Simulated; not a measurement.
# Ca3SiN2: what a guessed cell relaxes into, part 4 of 4

Aim: relax a trial structure of Ca3SiN2 and see where it ends.

DFT PBE, scalar-relativistic, plane waves, PAW. Earlier steps stand in the parts before.

## 7. Relaxation on the finer mesh

The end of the coarse run is made exact in the group found at a tolerance of 0.06 Å and reduced to its primitive cell.

input.yaml

```yaml
crystal:
  lattice:
    - [-2.4011290764, 2.4011290764, 4.6795480405]
    - [2.4011290764, -2.4011290764, 4.6795480405]
    - [2.4011290764, 2.4011290764, -4.6795480405]
  atoms:
    - { symbol: Ca, position: [0.75, 0.25, 0.5] }
    - { symbol: Ca, position: [0.25, 0.75, 0.5] }
    - { symbol: Ca, position: [0.5, 0.5, 0.0] }
    - { symbol: Si, position: [0.0, 0.0, 0.0] }
    - { symbol: "N", position: [0.5, 0.0, 0.5] }
    - { symbol: "N", position: [0.0, 0.5, 0.5] }
basis:
  ecutwfc: 420
kpoints:
  mp_grid: { grid: [12, 12, 12] }
hamiltonian:
  xc: pbe
scf:
  occupations: { method: gaussian, width: 0.1 }
output:
  forces: true
  stress: true
  eigenvalues: true
relax:
  adjacent_minimum: "off"
  f_tol: 0.01
  max_steps: 80
  cell: { stress_tol: 0.05 }
```

Started as:

```console
$ dft run input.yaml --threads 1 --pin off --max-ram 2560MiB --backend cpu --events-out ev --progress --plain --runs-dir out
```

Output:

```text
Warning: RAYON_NUM_THREADS=1 ignored (pool sized by the plan → 1); use --threads N
Engine: dft, x86_64-unknown-linux-gnu
Pseudopotentials: kind: paw
Pseudopotential: Ca, paw, valence charge 10, recommended cutoff 420 eV (normal), Ca.paw
Pseudopotential: Si, paw, valence charge 4, recommended cutoff 420 eV (normal), Si.paw
Pseudopotential: N, paw, valence charge 5, recommended cutoff 420 eV (normal), N.paw
Functional definition: PBE
  parameter kappa = 0.804
  parameter beta = 0.06672455060314922
  exchange = pbe_x(kappa = kappa, mu = beta*pi^2/3)
  correlation = pbe_c(beta = beta)
Crystal: 6 atoms, lattice volume = 107.918 Å³
Basis set: ecut = 420 eV, 2107 PW (Γ), exchange–correlation on 80×80×80 points (8 copies of the dense FFT grid, shifted against one another)
Bands: 28, of which v1, the nominal top of the filled ones, is band 22 counted from 1 (21 counted from 0)
Symmetry: 16 space group operations
Space group: I4/mmm (ITA 139), of the structure as read, at distance tolerance 4.8e-5 Å
k-points: 163 of 1728
Non-local potential: Ca, projectors of the file, l = 0: 3, l = 1: 2, l = 2: 2
Non-local potential: Si, projectors of the file, l = 0: 2, l = 1: 2, l = 2: 2
Non-local potential: N, projectors of the file, l = 0: 2, l = 1: 2, l = 2: 1
PAW form: soft (Blöchl's): semilocal exchange-correlation on the pseudo side does not see the compensation charge
PAW one-centre angular grid: Ca, 110 points (default); XC on 64 Gauss nodes
PAW one-centre angular grid: Si, 110 points (default); XC on 64 Gauss nodes
PAW one-centre angular grid: N, 110 points (default); XC on 64 Gauss nodes
Initial density: superposition of atomic densities (neutral atoms: chi_scale 0, normalization atom), corrected by the library's trained network
Initial wavefunctions: pseudopotential atomic-orbital guess
Functional: x = pbe(κ = 0.804, μ = 0.2195149727645171), c = pbe(β = 0.06672455060314922)
SCF iter   1: F=—  HF=-6855.324058 eV  |F-HF|=—  |Δ(HF+E_count)|=         —  Δρ=4.57e-3  dr2=4.18e-2  ethr=1.77e-3  ⟨swp⟩=8.7  Hψ=23574  notcnv=0
preconditioner: auto → Kerker (q_TF=auto, 2.349 Å⁻¹)  [metal: Δε(μ)=0.011 eV  Ē_g=14.628 eV  σ=0.100 eV  W_gap=0.06  n_scr=22 (ndim 8)  ℏωp=22.0 eV  f_vac=0.000  D(μ)=0.91/eV (n_scr^D=0)]
SCF iter   2: F=—  HF=-6855.320228 eV  |F-HF|=—  |Δ(HF+E_count)|=   3.83e-3  Δρ=2.63e-3  dr2=8.89e-3  ethr=9.50e-5  ⟨swp⟩=2.0  Hψ=7100  notcnv=0  defer=4
SCF iter   3: F=—  HF=-6855.319202 eV  |F-HF|=—  |Δ(HF+E_count)|=   1.03e-3  Δρ=1.31e-3  dr2=3.05e-3  ethr=2.02e-5  ⟨swp⟩=1.7  Hψ=4564  notcnv=0  defer=4
SCF iter   4: F=—  HF=-6855.318807 eV  |F-HF|=—  |Δ(HF+E_count)|=   3.95e-4  Δρ=5.78e-4  dr2=6.92e-4  ethr=6.94e-6  ⟨swp⟩=1.9  Hψ=4826  notcnv=0  defer=4
SCF iter   5: F=—  HF=-6855.318692 eV  |F-HF|=—  |Δ(HF+E_count)|=   1.15e-4  Δρ=1.29e-4  dr2=4.79e-5  ethr=1.57e-6  ⟨swp⟩=2.0  Hψ=5560  notcnv=0  defer=4
SCF iter   6: F=—  HF=-6855.318716 eV  |F-HF|=—  |Δ(HF+E_count)|=   2.42e-5  Δρ=2.25e-5  dr2=9.10e-7  ethr=1.09e-7  ⟨swp⟩=2.0  Hψ=5616  notcnv=0  defer=4
SCF iter   7: F=-6855.318716 eV  HF=-6855.318716 eV  |F-HF|=2.68e-8  |Δ(HF+E_count)|=   1.07e-7  Δρ=5.89e-6  dr2=6.38e-8  ethr=2.27e-10  ⟨swp⟩=7.6  Hψ=23453  notcnv=0
SCF 1 converged in 7 iterations: F = -6855.318716 eV  dr2 = 6.38e-8
relax step   1: F+E_penalty+E_count = -6855.31871584 eV  Δ(F+E_penalty+E_count) = +0.000e0 eV  max|allowed force component| = 3.469e-18 eV/Å  Δτ_max = 0.0000 Å  P = +0.103 GPa  Ω = 107.918 Å³  (7 SCF iters, dr2 threshold 1.00e-7 eV, accepted)
Crystal: 6 atoms, lattice volume = 108.137 Å³
Initial density: handed on by an earlier stage of this run
Initial wavefunctions: those handed on with the density
iter 1 solved again at ethr=2.03e-7 eV; its pass at ethr=3.10e-3 eV (dr2=8.91e-5 eV) is discarded
SCF iter   1: F=—  HF=-6855.318608 eV  |F-HF|=—  |Δ(HF+E_count)|=         —  Δρ=1.84e-4  dr2=9.11e-5  ethr=2.03e-7  ⟨swp⟩=2.0  Hψ=23885  notcnv=0
preconditioner: auto → Kerker (q_TF=auto, 2.349 Å⁻¹)  [metal: Δε(μ)=0.044 eV  Ē_g=14.585 eV  σ=0.100 eV  W_gap=0.24  n_scr=22 (ndim 8)  ℏωp=22.0 eV  f_vac=0.000  D(μ)=0.99/eV (n_scr^D=0)]
SCF iter   2: F=—  HF=-6855.318626 eV  |F-HF|=—  |Δ(HF+E_count)|=   1.80e-5  Δρ=1.03e-4  dr2=2.83e-5  ethr=2.03e-7  ⟨swp⟩=1.1  Hψ=4581  notcnv=0
SCF iter   3: F=—  HF=-6855.318619 eV  |F-HF|=—  |Δ(HF+E_count)|=   7.34e-6  Δρ=2.07e-5  dr2=9.57e-7  ethr=6.42e-8  ⟨swp⟩=2.0  Hψ=5636  notcnv=0
SCF iter   4: F=—  HF=-6855.318619 eV  |F-HF|=—  |Δ(HF+E_count)|=   1.80e-7  Δρ=8.39e-6  dr2=7.72e-8  ethr=2.17e-9  ⟨swp⟩=2.0  Hψ=5836  notcnv=0
iter 5 did not close the SCF: its close was put off for the readings that it lacked (scf_convergence_deferred on its scf_iter line)
SCF iter   5: F=-6855.318619 eV  HF=-6855.318619 eV  |F-HF|=7.41e-9  |Δ(HF+E_count)|=   4.16e-9  Δρ=2.34e-6  dr2=1.14e-8  ethr=1.75e-10  ⟨swp⟩=2.0  Hψ=6196  notcnv=0
SCF iter   6: F=-6855.318619 eV  HF=-6855.318619 eV  |F-HF|=2.79e-10  |Δ(HF+E_count)|=   2.03e-9  Δρ=6.01e-7  dr2=7.68e-10  ethr=2.58e-11  ⟨swp⟩=2.0  Hψ=14210  notcnv=0
SCF 2 converged in 6 iterations: F = -6855.318619 eV  dr2 = 7.68e-10
relax step   2: F+E_penalty+E_count = -6855.31861896 eV  Δ(F+E_penalty+E_count) = +9.689e-5 eV  max|allowed force component| = 6.361e-18 eV/Å  Δτ_max = 0.0000 Å  P = -0.014 GPa  Ω = 108.137 Å³  energy of the carried Pulay correction = -2.233e-4 eV  (6 SCF iters, dr2 threshold 6.72e-8 eV, accepted)
Crystal: 6 atoms, lattice volume = 108.123 Å³
iter 1 solved again at ethr=2.74e-8 eV; its pass at ethr=3.10e-3 eV (dr2=1.21e-5 eV) is discarded
SCF iter   1: F=—  HF=-6855.318613 eV  |F-HF|=—  |Δ(HF+E_count)|=         —  Δρ=8.45e-5  dr2=1.24e-5  ethr=2.74e-8  ⟨swp⟩=2.0  Hψ=23864  notcnv=0
preconditioner: auto → Kerker (q_TF=auto, 2.349 Å⁻¹)  [metal: Δε(μ)=0.041 eV  Ē_g=14.585 eV  σ=0.100 eV  W_gap=0.23  n_scr=22 (ndim 8)  ℏωp=22.0 eV  f_vac=0.000  D(μ)=0.99/eV (n_scr^D=0)]
SCF iter   2: F=—  HF=-6855.318644 eV  |F-HF|=—  |Δ(HF+E_count)|=   3.18e-5  Δρ=3.45e-5  dr2=2.29e-6  ethr=2.74e-8  ⟨swp⟩=2.1  Hψ=5423  notcnv=0
SCF iter   3: F=—  HF=-6855.318643 eV  |F-HF|=—  |Δ(HF+E_count)|=   1.43e-6  Δρ=1.10e-5  dr2=3.23e-7  ethr=5.21e-9  ⟨swp⟩=1.5  Hψ=4666  notcnv=0
SCF iter   4: F=—  HF=-6855.318643 eV  |F-HF|=—  |Δ(HF+E_count)|=   7.97e-8  Δρ=3.42e-6  dr2=1.54e-8  ethr=7.33e-10  ⟨swp⟩=1.9  Hψ=4981  notcnv=0
iter 5 did not close the SCF: its close was put off for the readings that it lacked (scf_convergence_deferred on its scf_iter line)
SCF iter   5: F=-6855.318643 eV  HF=-6855.318643 eV  |F-HF|=6.37e-10  |Δ(HF+E_count)|=   2.41e-9  Δρ=8.31e-7  dr2=1.17e-9  ethr=3.49e-11  ⟨swp⟩=2.0  Hψ=7628  notcnv=0
SCF iter   6: F=-6855.318643 eV  HF=-6855.318643 eV  |F-HF|=1.17e-10  |Δ(HF+E_count)|=  1.61e-10  Δρ=3.34e-7  dr2=2.06e-10  ethr=2.65e-12  ⟨swp⟩=1.2  Hψ=12972  notcnv=0
SCF 3 converged in 6 iterations: F = -6855.318643 eV  dr2 = 2.06e-10
relax step   3: F+E_penalty+E_count = -6855.31864298 eV  Δ(F+E_penalty+E_count) = -2.402e-5 eV  max|allowed force component| = 1.041e-17 eV/Å  Δτ_max = 0.0000 Å  P = +0.007 GPa  Ω = 108.123 Å³  energy of the carried Pulay correction = -2.053e-4 eV  (6 SCF iters, dr2 threshold 8.48e-9 eV, accepted)
Initial wavefunctions: pseudopotential atomic-orbital guess (no wavefunctions were taken with the density)
iter 1 solved again at ethr=1.45e-6 eV; its pass at ethr=3.10e-3 eV (dr2=6.40e-4 eV) is discarded
SCF iter   1: F=—  HF=-6855.318809 eV  |F-HF|=—  |Δ(HF+E_count)|=         —  Δρ=7.89e-6  dr2=7.55e-9  ethr=1.45e-6  ⟨swp⟩=2.8  Hψ=33631  notcnv=0
eigensolver tolerance schedule: the retry pair's looser diagonalisation over-reported the residual by 84760.92 of it (diagonalisation noise at an unbounded share of the residual, at the tolerance the schedule requests for it); recorded, not acted on — ethr = c·dr2/N_el stays at c = 1.0e-1
preconditioner: auto → Kerker (q_TF=auto, 2.349 Å⁻¹)  [metal: Δε(μ)=0.042 eV  Ē_g=14.585 eV  σ=0.100 eV  W_gap=0.23  n_scr=22 (ndim 8)  ℏωp=22.0 eV  f_vac=0.000  D(μ)=0.99/eV (n_scr^D=0)]
SCF iter   2: F=—  HF=-6855.318841 eV  |F-HF|=—  |Δ(HF+E_count)|=   3.19e-5  Δρ=4.37e-6  dr2=3.03e-9  ethr=1.72e-11  ⟨swp⟩=3.7  Hψ=11156  notcnv=0
SCF iter   3: F=—  HF=-6855.318841 eV  |F-HF|=—  |Δ(HF+E_count)|=   4.14e-8  Δρ=1.32e-6  dr2=3.85e-10  ethr=6.89e-12  ⟨swp⟩=2.0  Hψ=6196  notcnv=0
iter 4 did not close the SCF: its close was put off for the readings that it lacked (scf_convergence_deferred on its scf_iter line)
SCF iter   4: F=-6855.318841 eV  HF=-6855.318841 eV  |F-HF|=1.42e-10  |Δ(HF+E_count)|=   3.54e-9  Δρ=3.07e-7  dr2=3.12e-11  ethr=1.00e-12  ⟨swp⟩=2.0  Hψ=6070  notcnv=0
iter 5 did not close the SCF: its close was put off for the readings that it lacked (scf_convergence_deferred on its scf_iter line)
SCF iter   5: F=-6855.318841 eV  HF=-6855.318841 eV  |F-HF|=2.73e-12  |Δ(HF+E_count)|=  1.51e-10  Δρ=4.40e-8  dr2=3.94e-12  ethr=1.00e-12  ⟨swp⟩=1.0  Hψ=4564  notcnv=0
iter 6 did not close the SCF: its close was put off for the readings that it lacked (scf_convergence_deferred on its scf_iter line)
SCF iter   6: F=-6855.318841 eV  HF=-6855.318841 eV  |F-HF|=0.00e0  |Δ(HF+E_count)|=  1.82e-12  Δρ=1.64e-8  dr2=3.85e-13  ethr=1.00e-12  ⟨swp⟩=1.0  Hψ=4564  notcnv=0
iter 7 did not close the SCF: its close was put off for the readings that it lacked (scf_convergence_deferred on its scf_iter line)
SCF iter   7: F=-6855.318841 eV  HF=-6855.318841 eV  |F-HF|=0.00e0  |Δ(HF+E_count)|=  1.82e-12  Δρ=5.51e-9  dr2=4.73e-14  ethr=1.00e-12  ⟨swp⟩=1.0  Hψ=4564  notcnv=0
SCF iter   8: F=-6855.318841 eV  HF=-6855.318841 eV  |F-HF|=1.82e-12  |Δ(HF+E_count)|=  1.82e-12  Δρ=9.78e-10  dr2=9.89e-16  ethr=1.00e-12  ⟨swp⟩=1.4  Hψ=9929  notcnv=0
SCF 4 converged in 8 iterations: F = -6855.318841 eV  dr2 = 9.89e-16
relax step   4: F+E_penalty+E_count = -6855.31884090 eV  Δ(F+E_penalty+E_count) = -1.979e-4 eV  max|allowed force component| = 9.830e-18 eV/Å  Δτ_max = 0.0000 Å  P = +0.010 GPa  Ω = 108.123 Å³  stress off target by 1.89e-2 GPa  SCF on the basis re-selected at this cell (its energy is not comparable with the rows above)  (8 SCF iters)
basis re-selected at this cell: Δ(F+E_penalty+E_count) = -1.979e-4 eV, ΔP = +0.003 GPa vs the last step (what re-selecting the basis moved, of the pressure what is left beyond the Pulay correction that the steps carried, after the strain that the cell walked since its last selection, with what the two solves' SCF thresholds leave and, on support functions, any second-order correction that the steps lacked; it is no measure of the basis error at this ecutwfc). This SCF's stress stands 1.89e-2 GPa from its target on what of the cell is left free (relax.cell.stress_tol is 5.00e-2 GPa) and its largest allowed force component is 9.83e-18 eV/Å (relax.f_tol is 1.00e-2 eV/Å): within both
SCF converged after 8 iterations
Free energy (F): -6855.318841 eV
Harris-Foulkes:  -6855.318841 eV  (|F-HF|=1.82e-12)
Internal energy: -6855.313874 eV  (E = F + TS)
E sigma→0 (E₀):  -6855.316357 eV
Entropy (-TS):   -0.004967 eV (-0.828 meV/atom)
Fermi energy:    8.423745 eV
--- Per-component energies (eV) ---
  E_band       = -343.697330
  E_kinetic    = 1134.264872
  E_local      = -2571.993529  (includes V_loc(G=0)·N_el)
  E_nonlocal   = 307.602990
  E_hartree    = 866.700413
  E_xc         = -588.332143
  E_vxc        = -714.827845  (∫ρ·V_xc dr)
  E_paw        = -3340.345210  (= ΣΔE_a)
  E_vpaw       = -232.144809  (= ΣTr[D̂ρ^β])
  E_aug_tail   = 0.000165  (compensation charges beyond the density's cutoff)
  E_ewald      = -2663.211432
  E_smearing   = -0.004967  (= −TS)
  E_closure    = 0.000000  (closes the sum)
  Σ components = -6855.318841   (vs F -6855.318841, Δ=0.00e0)
--- Forces (eV/Å), atoms counted from 1 ---
  atom   1  Ca    -0.00000000    -0.00000000    -0.00000000
  atom   2  Ca    -0.00000000     0.00000000     0.00000000
  atom   3  Ca     0.00000000    -0.00000000     0.00000000
  atom   4  Si     0.00000000     0.00000000     0.00000000
  atom   5  N     -0.00000000     0.00000000    -0.00000000
  atom   6  N      0.00000000    -0.00000000    -0.00000000
  max |Σ_I F_I| component: 8.67e-18 eV/Å
--- Stress (GPa, compression-positive) ---
        0.005231      -0.000000      -0.000000
       -0.000000       0.005231       0.000000
       -0.000000       0.000000       0.018877
  P = ⅓ Tr σ = 0.0098 GPa (0.098 kbar)
--- Band table (eV; the first three rows and the last of 163) ---
  k-point 0: bands = ["-32.0229", "-31.9601", "-31.1547", "-13.3461", "-13.3461", "-13.0851", "-13.0851", "-13.0073", "-12.9043", "-12.4367", "-12.1711", "-12.1711", "-4.9894", "-3.5836", "3.2417", "4.3872", "4.3872", "6.0187", "6.3608", "7.3151", "7.7723", "7.7723", "8.0529", "9.6913", "10.8118", "10.8118", "11.9417", "12.8475"]
  k-point 1: bands = ["-32.0207", "-31.9620", "-31.1548", "-13.3526", "-13.3266", "-13.1063", "-13.0829", "-12.9984", "-12.9146", "-12.4397", "-12.1772", "-12.1671", "-4.9330", "-3.5837", "2.8404", "4.5050", "4.7301", "6.0444", "6.3025", "7.4909", "7.5983", "7.7044", "8.0570", "9.8423", "10.7544", "10.8658", "11.6312", "12.8234"]
  k-point 2: bands = ["-32.0147", "-31.9674", "-31.1552", "-13.3695", "-13.2727", "-13.1641", "-13.0770", "-12.9738", "-12.9422", "-12.4484", "-12.1932", "-12.1567", "-4.7744", "-3.5834", "2.1531", "4.8479", "5.2520", "6.1238", "6.1473", "7.2384", "7.5260", "7.9757", "8.0477", "10.1649", "10.5482", "10.9690", "11.1584", "12.5445"]
  k-point 162: bands = ["-32.0191", "-31.9609", "-31.1581", "-13.3659", "-13.3659", "-13.0754", "-13.0754", "-12.9993", "-12.8266", "-12.5473", "-12.1592", "-12.1592", "-4.4938", "-4.0331", "3.4824", "4.2090", "4.5658", "4.5658", "7.4105", "7.6125", "7.6125", "7.8882", "8.5257", "9.9483", "9.9483", "10.2484", "11.9306", "12.0274"]
--- Relaxed structure (3 steps of the walk, 3 accepted, 1 SCFs on fresh bases) ---
  F+E_penalty+E_count = -6855.31884090 eV   max|allowed force component| = 9.830e-18 eV/Å   (the final SCF, on the basis selected at the relaxed cell)
  cell:  # Å, volume = 108.1227 Å³
    - [-2.403993902020764, 2.403993902020764, 4.6772447108970265]
    - [2.403993902020764, -2.403993902020764, 4.6772447108970265]
    - [2.403993902020764, 2.403993902020764, -4.6772447108970265]
  atoms:
    - { symbol: Ca, position: [0.75, 0.25, 0.49999999999999994] }
    - { symbol: Ca, position: [0.25, 0.75, 0.49999999999999994] }
    - { symbol: Ca, position: [0.5, 0.5, 7.324396369933409e-36] }
    - { symbol: Si, position: [-2.6551697806411153e-36, 3.820063933236092e-36, -3.550934617287501e-36] }
    - { symbol: N, position: [0.49999999999999994, 5.088702152610034e-36, 0.49999999999999994] }
    - { symbol: N, position: [-5.68858641433352e-36, 0.49999999999999994, 0.49999999999999994] }
```

Run time: 3.9 min. Hardware: 1 thread of AMD EPYC (Zen 3), shared host; peak memory 0.67 GiB.

Relaxation path:

| step | E - E(step 1) (eV/cell) | largest force component (eV/Å) | pressure (GPa) | volume (Å³) |
| --- | --- | --- | --- | --- |
| 1 | 0.0000 | 0.0000 | 0.10 | 107.92 |
| 2 | 0.0001 | 0.0000 | -0.01 | 108.14 |
| 3 | 0.0001 | 0.0000 | 0.01 | 108.12 |
| 4 | -0.0001 | 0.0000 | 0.01 | 108.12 |

Step 1 is the start. Step 4 repeats the geometry before it on a plane-wave basis chosen anew for that cell, so its energy need not be comparable with the rows above.

Lengths and angles in the start's conventional setting:

|  | before | after | change |
| --- | --- | --- | --- |
| a (Å) | 4.802 | 4.808 | +0.1 % |
| b (Å) | 4.802 | 4.808 | +0.1 % |
| c (Å) | 9.359 | 9.354 | 0.0 % |
| volume (Å³/atom) | 17.99 | 18.02 | +0.2 % |
| shortest distance (Å) | 2.340 | 2.339 | 0.0 % |
| space group (0.01 Å) | I4/mmm | I4/mmm | same |

Forces and stress were held to the start's 16 operations: a distortion of lower symmetry was not tested.

## 8. Variant: ecutrho_ratio 8, mp_grid.shift [0.5, 0.5, 0.5], dr2_threshold 1.0e-05

input.yaml

```yaml
crystal:
  lattice:
    - [-2.403993902, 2.403993902, 4.6772447109]
    - [2.403993902, -2.403993902, 4.6772447109]
    - [2.403993902, 2.403993902, -4.6772447109]
  atoms:
    - { symbol: Ca, position: [0.75, 0.25, 0.5] }
    - { symbol: Ca, position: [0.25, 0.75, 0.5] }
    - { symbol: Ca, position: [0.5, 0.5, 0.0] }
    - { symbol: Si, position: [0.0, 0.0, 0.0] }
    - { symbol: "N", position: [0.5, 0.0, 0.5] }
    - { symbol: "N", position: [0.0, 0.5, 0.5] }
basis:
  ecutwfc: 420
  ecutrho_ratio: 8
kpoints:
  mp_grid: { grid: [12, 12, 12], shift: [0.5, 0.5, 0.5] }
hamiltonian:
  xc: pbe
scf:
  occupations: { method: gaussian, width: 0.1 }
  convergence: { dr2_threshold: 1.0e-05 }
output:
  forces: true
  eigenvalues: true
  stress: true
```

Started as:

```console
$ dft run input.yaml --threads 1 --pin off --max-ram 2560MiB --backend cpu --events-out ev --progress --plain --runs-dir out
```

Output, shortened:

```text
Warning: scf.convergence.dr2_threshold = 1e-5 eV is looser than this run's default, which is 1e-7 eV or tighter. The error in the forces grows as the threshold's square root, so leave the key out unless less accurate forces are enough
Warning: output.stress: scf.convergence.dr2_threshold = 1e-5 eV is looser than the 6e-10 eV advised for a printed stress (1e-10 eV for each atom of the cell: 6). What an SCF threshold leaves in a stress goes as its square root, and in the free energy as the threshold itself, and one [...]
Warning: RAYON_NUM_THREADS=1 ignored (pool sized by the plan → 1); use --threads N
[...]
[... 1 set-up line as earlier in the session ...]
[...]
Free energy (F): -6855.319179 eV
[...]
E sigma→0 (E₀):  -6855.317036 eV
Entropy (-TS):   -0.004284 eV (-0.714 meV/atom)
Fermi energy:    8.427753 eV
[...]
--- Forces (eV/Å), atoms counted from 1 ---
  atom   1  Ca    -0.00000000     0.00000000     0.00000000
  atom   2  Ca    -0.00000000     0.00000000     0.00000000
  atom   3  Ca     0.00000000     0.00000000     0.00000000
  atom   4  Si    -0.00000000     0.00000000    -0.00000000
  atom   5  N      0.00000000     0.00000000     0.00000000
  atom   6  N      0.00000000    -0.00000000     0.00000000
[...]
--- Stress (GPa, compression-positive) ---
        0.004627       0.000000       0.000000
        0.000000       0.004627       0.000000
       -0.000000      -0.000000      -0.004279
  P = ⅓ Tr σ = 0.0017 GPa (0.017 kbar)
--- Band table (eV; the first three rows and the last of 159) ---
[...]
```

Wall time 50 s (1 thread of AMD EPYC (Zen 3), shared host); peak memory 0.77 GiB.

| run | ending | energy change | pressure (GPa) | gap (eV) | force (eV/Å) | cycles | time |
| --- | --- | --- | --- | --- | --- | --- | --- |
| step 7 | converged | 0 | 0.0 | 0.00 | 0.00 | - | 3.9 min |
| variant | converged | -0.1 meV/atom | 0.0 | 0.00 | 0.00 | 6 | 50 s |

Changing the numerical grids, k-point mesh and convergence setting leaves the energy as it was (-0.1 meV/atom).

## 9. Outcome

This closing draws on all 4 parts. Changes of volume or cell count from the first structure of part 1.

| quantity | value |
| --- | --- |
| symmetry at the end (tolerance 0.05 Å) | space group I4/mmm (No. 139) |
| conventional cell | a = 4.808 Å, b = 4.808 Å, c = 9.354 Å, α = 90.00°, β = 90.00°, γ = 90.00° |
| volume | 18.02 Å³/atom |
| energy over the elements (uncorrected; H, N, O, F and Cl as molecules) | -0.15 eV/atom |
| gap on the mesh | none (metal) |

What this shows: The space group I4/mmm (No. 139) is kept, and the volume per atom shrinks by 17.5 % from the first guess. A negative formation energy is needed for stability but isn't enough; other structures and compounds were not set against it here. No finished test with a distortion of lower symmetry is shown, so the end may be a saddle point. A spin-polarised run here lost its starting moments, which speaks against magnetism, though one start doesn't rule it out. Other magnetic orders were not searched.
